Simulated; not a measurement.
# A two-dimensional sheet of Zr₂S₂N of the M2XT2-fcc type: a line through an energy map

One line of a two-coordinate grid on a two-dimensional sheet of Zr₂S₂N of the M2XT2-fcc type (5 atoms in the cell): lattice constant a of the sheet (both vectors scaled alike) is varied, at thickness: height of S4 above S5, all heights scaled alike = 5.476 Å.

Method: DFT PBE+D3(BJ), scalar-relativistic, plane waves, PAW.

18 further runs of the same task are left out: 18 set aside as unsound or not needed.

### Step 1. The structure to begin with

The structure is trigonal, space group P-3m1 (No. 164). The conventional cell has a = 3.238 Å, b = 3.238 Å, c = 36.587 Å, α = 90.00°, β = 90.00°, γ = 120.00°. Zr (site symmetry 3m) has 3 N at 2.24 Å and 3 S at 2.40 Å as nearest neighbours. N (site symmetry -3m) is surrounded by 6 Zr at 2.24 Å. S (site symmetry 3m) is surrounded by 3 Zr at 2.40 Å.

As a file:

```cif
data_structure
_symmetry_space_group_name_H-M 'P 1'
_symmetry_Int_Tables_number 1
_cell_length_a 3.2380
_cell_length_b 3.2380
_cell_length_c 36.5873
_cell_angle_alpha 90.000
_cell_angle_beta 90.000
_cell_angle_gamma 120.000
_cell_volume 332.21
loop_
_atom_site_label
_atom_site_type_symbol
_atom_site_fract_x
_atom_site_fract_y
_atom_site_fract_z
_atom_site_occupancy
Zr1 Zr 0.33333 0.66667 0.49827 1
Zr2 Zr 0.66667 0.33333 0.43101 1
N1 N 0.00000 0.00000 0.46464 1
S1 S 0.66667 0.33333 0.53948 1
S2 S 0.33333 0.66667 0.38981 1
```

This is the geometry of the first run shown, built on a cell relaxed beforehand with the same method.

### Step 2. The scan

Atoms count from 1 in the order of the input.

The lattice constant and the thickness of a sheet are varied, nothing relaxed.

The axes are (1) lattice constant a of the sheet (both vectors scaled alike): 7 values from 3.238 to 3.579 Å; (2) thickness: height of S4 above S5, all heights scaled alike: 7 values from 5.352 to 6.096 Å.

Nothing else is relaxed. Points are written as (first, second).

### Step 3. Grid point (3.238 Å, 5.476 Å)

Along c the cell is not periodic, so the sheet has no images above or below.

input.yaml

```yaml
crystal:
  lattice:
    - [3.238, 0.0, 0.0]
    - [-1.619, 2.8041902575, 0.0]
    - [0.0, 0.0, 36.587328396]
  atoms:
    - { symbol: Zr, position: [0.3333333333, 0.6666666667, 0.4982733367] }
    - { symbol: Zr, position: [0.6666666667, 0.3333333333, 0.4310101473] }
    - { symbol: "N", position: [0.0, 0.0, 0.464641742] }
    - { symbol: S, position: [0.6666666667, 0.3333333333, 0.5394763943] }
    - { symbol: S, position: [0.3333333333, 0.6666666667, 0.3898070897] }
  periodic: [true, true, false]
basis:
  ecutwfc: 420
kpoints:
  mp_grid: { grid: [12, 12, 1] }
hamiltonian:
  xc: pbe
  dispersion: d3bj
scf:
  occupations: { method: gaussian, width: 0.1 }
output:
  forces: true
  stress: true
  eigenvalues: true
```

Launch:

```console
dft run input.yaml --threads 1 --pin off --max-ram 3072MiB --backend cpu --events-out ev --progress --plain --runs-dir out
```

The log of the run (excerpt; [...] marks lines left out):

```text
Warning: RAYON_NUM_THREADS=1 ignored (pool sized by the plan → 1); use --threads N
[...]
Pseudopotentials: kind: paw
Pseudopotential: Zr, paw, valence charge 12, recommended cutoff 420 eV (normal), Zr.paw
Pseudopotential: N, paw, valence charge 5, recommended cutoff 420 eV (normal), N.paw
Pseudopotential: S, paw, valence charge 6, recommended cutoff 420 eV (normal), S.paw
Functional definition: PBE
[...]
Crystal: 5 atoms, lattice volume = 332.212 Å³
Basis set: ecut = 420 eV, 6615 PW (Γ), exchange–correlation on 48×48×500 points (8 copies of the dense FFT grid, shifted against one another)
Bands: 26, of which v1, the nominal top of the filled ones, is band 21 counted from 1 (20 counted from 0)
Symmetry: 12 space group operations
Space group: P-3m1 (ITA 164), of the structure as read, at distance tolerance 6.9e-5 Å
k-points: 19 of 144
[...]
SCF iter   1: F=—  HF=-10564.197654 eV  |F-HF|=—  |Δ(HF+E_count)|=         —  Δρ=2.50e-3  dr2=7.02e-2  ethr=1.77e-3  ⟨swp⟩=13.5  Hψ=4070  notcnv=0
[...]
SCF iter   7: F=-10564.188455 eV  HF=-10564.188455 eV  |F-HF|=1.12e-7  |Δ(HF+E_count)|=   1.16e-8  Δρ=2.77e-6  dr2=1.60e-8  ethr=2.44e-10  ⟨swp⟩=18.3  Hψ=3644  notcnv=0
[...]
SCF converged after 7 iterations
Free energy (F): -10564.188455 eV
[...]
E sigma→0 (E₀):  -10564.183297 eV
Entropy (-TS):   -0.010316 eV (-2.063 meV/atom)
Fermi energy:    -5.641685 eV
[...]
--- Forces (eV/Å), atoms counted from 1 ---
  atom   1  Zr    -0.00000000     0.00000000    -0.37448031
  atom   2  Zr     0.00000000    -0.00000000     0.37448031
  atom   3  N     -0.00000000    -0.00000000     0.00000000
  atom   4  S      0.00000000    -0.00000000     2.50181147
  atom   5  S     -0.00000000     0.00000000    -2.50181147
[...]
--- 2D stress c σ (N/m, compression-positive) ---
       24.396994       0.000000       0.000000
       -0.000000      24.396994       0.000000
        0.000000       0.000000       0.000000
  P = ½ c Tr σ = 24.3970 N/m
--- Band table (eV; the first three rows and the last of 19) ---
  k-point 0: bands = ["-54.3431", "-54.2144", "-33.1085", "-32.2654", "-32.1408", "-32.1408", "-32.0533", "-32.0533", "-21.0213", "-18.7787", "-18.3084", "-12.2056", "-10.7843", "-10.7843", "-9.5580", "-7.7497", "-7.5068", "-7.5068", "-6.1106", "-6.1106", "-5.0756", "-5.0756", "-4.6378", [...]
[...]
```

Run time: 13 s. Hardware: 1 thread of Arm Neoverse V1, shared host; peak memory 0.56 GiB.

From the log: work function 5.64 eV.

### Step 4. Point (3.295 Å, 5.476 Å)

input.yaml: that of step 3 with these lines changed.

```diff
@@ -2,4 +2,4 @@
   lattice:
-    - [3.238, 0.0, 0.0]
-    - [-1.619, 2.8041902575, 0.0]
+    - [3.295, 0.0, 0.0]
+    - [-1.6475, 2.8535537055, 0.0]
     - [0.0, 0.0, 36.587328396]
```

Launch:

```console
dft run input.yaml --threads 1 --pin off --max-ram 3072MiB --backend cpu --events-out ev --progress --plain --runs-dir out
```

The log of the run (excerpt; [...] marks lines left out):

```text
[...]
SCF converged after 7 iterations
Free energy (F): -10564.597950 eV
[...]
E sigma→0 (E₀):  -10564.592682 eV
Entropy (-TS):   -0.010537 eV (-2.107 meV/atom)
Fermi energy:    -5.678351 eV
[...]
--- Forces (eV/Å), atoms counted from 1 ---
  atom   1  Zr    -0.00000000     0.00000000    -0.20599197
  atom   2  Zr     0.00000000    -0.00000000     0.20599197
  atom   3  N     -0.00000000     0.00000000     0.00000000
  atom   4  S      0.00000000    -0.00000000     1.95862815
  atom   5  S     -0.00000000     0.00000000    -1.95862815
[...]
--- 2D stress c σ (N/m, compression-positive) ---
       16.500490       0.000000       0.000000
        0.000000      16.500490       0.000000
        0.000000       0.000000       0.000000
  P = ½ c Tr σ = 16.5005 N/m
--- Band table (eV; the first three rows and the last of 19) ---
  k-point 0: bands = ["-54.5075", "-54.3907", "-33.1691", "-32.4082", "-32.3415", "-32.3415", "-32.2539", "-32.2539", "-20.9486", "-18.7166", "-18.2902", "-12.0662", "-10.7435", "-10.7435", "-9.4792", "-7.6940", "-7.6013", "-7.6013", "-6.2546", "-6.2546", "-5.2095", "-5.2095", "-4.6008", [...]
[...]
```

Run time: 13 s. Hardware: 1 thread of Arm Neoverse V1, shared host; peak memory 0.56 GiB.

From the log: work function 5.68 eV.

### Step 5. Point (3.352 Å, 5.476 Å)

input.yaml: that of step 4 with these lines changed.

```diff
@@ -2,4 +2,4 @@
   lattice:
-    - [3.295, 0.0, 0.0]
-    - [-1.6475, 2.8535537055, 0.0]
+    - [3.352, 0.0, 0.0]
+    - [-1.676, 2.9029171535, 0.0]
     - [0.0, 0.0, 36.587328396]
@@ -25 +25,5 @@
   eigenvalues: true
+  write_density: true
+  write_potential: true
+  elf: true
+  volumetric_format: npy
```

Launch:

```console
dft run input.yaml --threads 1 --pin off --max-ram 3072MiB --backend cpu --events-out ev --progress --plain --runs-dir out
```

The log of the run:

```text
[... 35 lines left out ...]
SCF 1 converged in 7 iterations: F = -10564.863970 eV  dr2 = 5.03e-9
WARN: The input density's exchange-correlation potential varies sharply where the density is thin. Do not read a vacuum level from v_tot or v_xc, or from such a field of the output density. On a cell that repeats whose density bears no net charge and no dipole along the vacuum's axis use v_es (v_loc + v_h of the components); under efield.dipole_correction with no amplitude use v_es + v_field, which holds any external_charges[].barrier, or the levels of the report's work_function block, which leave it out; under a non-zero efield.amplitude the vacuum is tilted and has no level; on a cell that repeats and bears such a dipole with no correction it is tilted too, and efield.dipole_correction with no amplitude gives each side of its ramp a level where efield: is served; in a cell that repeats whose density bears a net charge (total_charge, or a fill off its count) it is curved and has none; of a slab under crystal.periodic whose density bears no net charge use v_es, which has a level on each side, short of where the two are joined; of another it falls or rises all the way out and has none; of a slab beside external_charges read slab_vacuum_level instead, which it has where they leave it neutral. The grid or the basis barely resolves most such structure, and the values can differ between equally converged runs; as a rule a tighter scf.convergence.dr2_threshold does not remove it. Where the density itself ripples (under the LDA too) a higher basis.ecutwfc lessens it. The files hold the spikes' plane waves up to the density's cutoff. Files: v_tot and the like, and their columns of v_z.tsv (output.write_potential); v_xc and the like, and their columns of v_comp_z.tsv (output.write_potential_components); where files of the output density stand in their place, no point of their own thin density is over the threshold below, and this is of outcome.potential() and, of a run that writes arrays (npy), the arrays of these names. Measured: with its Gaussian average of σ = 0.25 Å subtracted twice, the exchange-correlation potential is over 0.1 eV at 7 of the grid points where the equally averaged density (valence and model cores) is under 1e-3 e/Å³, and 0.121 eV at the most among them, at an averaged density of 1.0e-7 e/Å³. See output.write_potential in the manual, Limitations
SCF converged after 7 iterations
Free energy (F): -10564.863970 eV
Harris-Foulkes:  -10564.863970 eV  (|F-HF|=5.09e-8)
Internal energy: -10564.853219 eV  (E = F + TS)
E sigma→0 (E₀):  -10564.858595 eV
Entropy (-TS):   -0.010751 eV (-2.150 meV/atom)
Fermi energy:    -5.713280 eV
--- Per-component energies (eV) ---
  E_band       = -898.389274
  E_kinetic    = 1026.043139
  E_local      = -111640.919256  (includes V_loc(G=0)·N_el)
  E_nonlocal   = 259.048265
  E_hartree    = 55144.369096
  E_xc         = -585.072190
  E_vxc        = -642.981796  (∫ρ·V_xc dr)
  E_paw        = -7234.997183  (= ΣΔE_a)
  E_vpaw       = -188.314381  (= ΣTr[D̂ρ^β])
  E_aug_tail   = 0.000134  (compensation charges beyond the density's cutoff)
  E_ewald      = 52468.351282
  E_disp       = -1.676507  (pairwise vdW)
  E_smearing   = -0.010751  (= −TS)
  E_closure    = 0.000000  (closes the sum)
  Σ components = -10564.863970   (vs F -10564.863970, Δ=0.00e0)
--- Forces (eV/Å), atoms counted from 1 ---
  atom   1  Zr    -0.00000000     0.00000000    -0.04811578
  atom   2  Zr    -0.00000000    -0.00000000     0.04811578
  atom   3  N      0.00000000     0.00000000     0.00000000
  atom   4  S      0.00000000    -0.00000000     1.46748119
  atom   5  S     -0.00000000     0.00000000    -1.46748119
  max |Σ_I F_I| component: 1.85e-17 eV/Å
--- 2D stress c σ (N/m, compression-positive) ---
        9.662854       0.000000       0.000000
        0.000000       9.662854       0.000000
        0.000000       0.000000       0.000000
  P = ½ c Tr σ = 9.6629 N/m
--- Band table (eV; the first three rows and the last of 19) ---
  k-point 0: bands = ["-54.6714", "-54.5654", "-33.2407", "-32.5541", "-32.5323", "-32.5323", "-32.4452", "-32.4452", "-20.8668", "-18.6545", "-18.2658", "-11.9223", "-10.6953", "-10.6953", "-9.4005", "-7.6856", "-7.6856", "-7.6376", "-6.3845", "-6.3845", "-5.3336", "-5.3336", "-4.5863", "-3.6403", "-3.1913", "-3.1913"]
  k-point 1: bands = ["-54.6655", "-54.5627", "-33.2251", "-32.6278", "-32.5483", "-32.5088", "-32.4842", "-32.4484", "-20.7943", "-18.5977", "-18.2835", "-11.7951", "-10.8212", "-10.6491", "-9.1505", "-8.4565", "-7.6779", "-7.1004", "-7.0238", "-6.7073", "-5.3261", "-4.9649", "-4.5039", "-3.4339", "-3.1999", "-3.0966"]
  k-point 2: bands = ["-54.6490", "-54.5555", "-33.1856", "-32.7660", "-32.6000", "-32.5884", "-32.4901", "-32.4604", "-20.6218", "-18.4475", "-18.2937", "-11.4645", "-10.9610", "-10.5420", "-9.2533", "-8.7195", "-8.0284", "-7.7181", "-7.0874", "-7.0769", "-5.7668", "-4.4354", "-4.1588", "-3.3519", "-2.7409", "-2.6942"]
  k-point 18: bands = ["-54.5450", "-54.5450", "-33.1279", "-33.0649", "-33.0649", "-32.7839", "-32.5895", "-32.5895", "-20.2848", "-17.6575", "-17.6575", "-11.0075", "-11.0075", "-10.1835", "-10.1514", "-9.7811", "-8.6728", "-8.6728", "-8.4774", "-8.4774", "-4.2972", "-4.2972", "-3.6900", "-1.9723", "-1.9723", "-1.6579"]
```

It took 20 s on 1 thread of Arm Neoverse V1, shared host; peak memory 0.55 GiB.

This gives work function 5.71 eV.

Plane-averaged electrostatic potential energy of an electron across the slab, counted from the Fermi level:

z (Å), V (eV) and a bar:
```
     8.49       5.71 ##############################
     8.78       5.71 ##############################
     9.07       5.71 ##############################
     9.66       5.71 ##############################
     9.95       5.71 ##############################
    10.24       5.71 ##############################
    10.54       5.71 ##############################
    10.83       5.71 ##############################
    11.12       5.71 ##############################
    11.71       5.70 ##############################
    12.00       5.68 ##############################
    12.29       5.63 ##############################
    12.59       5.50 ##############################
    12.88       5.16 #############################
    13.46       1.98 #########################
    13.76      -2.59 ###################
    14.05      -5.74 ###############
    14.34      -6.98 #############
    14.63      -7.31 #############
    14.93      -6.91 #############
    15.51     -15.11 ##
    15.81     -16.91 
    16.10     -14.13 ####
    16.39      -9.50 ##########
    16.68      -8.34 ###########
    17.27      -8.47 ###########
    17.56      -9.02 ##########
    17.85     -13.36 #####
    18.15     -16.75 
    18.44     -15.69 ##
    19.03      -7.07 #############
    19.32      -7.24 #############
    19.61      -7.10 #############
    19.90      -6.02 ##############
    20.20      -3.29 ##################
    20.49       1.35 ########################
    21.07       5.07 #############################
    21.37       5.46 ##############################
    21.66       5.62 ##############################
    21.95       5.68 ##############################
    22.25       5.70 ##############################
    22.83       5.71 ##############################
    23.12       5.71 ##############################
    23.42       5.71 ##############################
    23.71       5.71 ##############################
    24.00       5.71 ##############################
    24.29       5.71 ##############################
    24.88       5.71 ##############################
    25.17       5.71 ##############################
    25.46       5.71 ##############################
```

Density in a lattice plane of the grid's cell (edges 3.35 and 36.59 Å, at 0.333 of the third edge), which holds Zr and S.

Ten even steps from '0' (0.00 e/Å³) to '9' (2.25 e/Å³):
```
000000
000000
000000
000000
000000
000000
000000
000000
101444
121010
111494
121111
000000
000000
000000
000000
000000
000000
000000
000000
```
Columns run along the first of these edges and rows up along the second, over one cell in 6 and 20 even steps from the bottom left corner. Atoms in the plane (fractional): Zr at (0.67, 0.43), S at (0.67, 0.54).

ELF in the same plane.

Ten even steps from '0' (0.00) to '9' (0.84):
```
000000
000000
000000
000000
000000
000000
000000
000121
818969
141353
262686
797211
242000
000000
000000
000000
000000
000000
000000
000000
```
Columns run along the first of these edges and rows up along the second, over one cell in 6 and 20 even steps from the bottom left corner. Atoms in the plane (fractional): Zr at (0.67, 0.43), S at (0.67, 0.54).

Both are smooth fields of the valence electrons: close to the nuclei they are not physical.

The highest ELF values outside the cores: 0.93 beside S, off the lines to its neighbours, 0.9 Å from S; 0.82 in the shell around N, 0.6 Å from N.

[end of part 1 of 2]
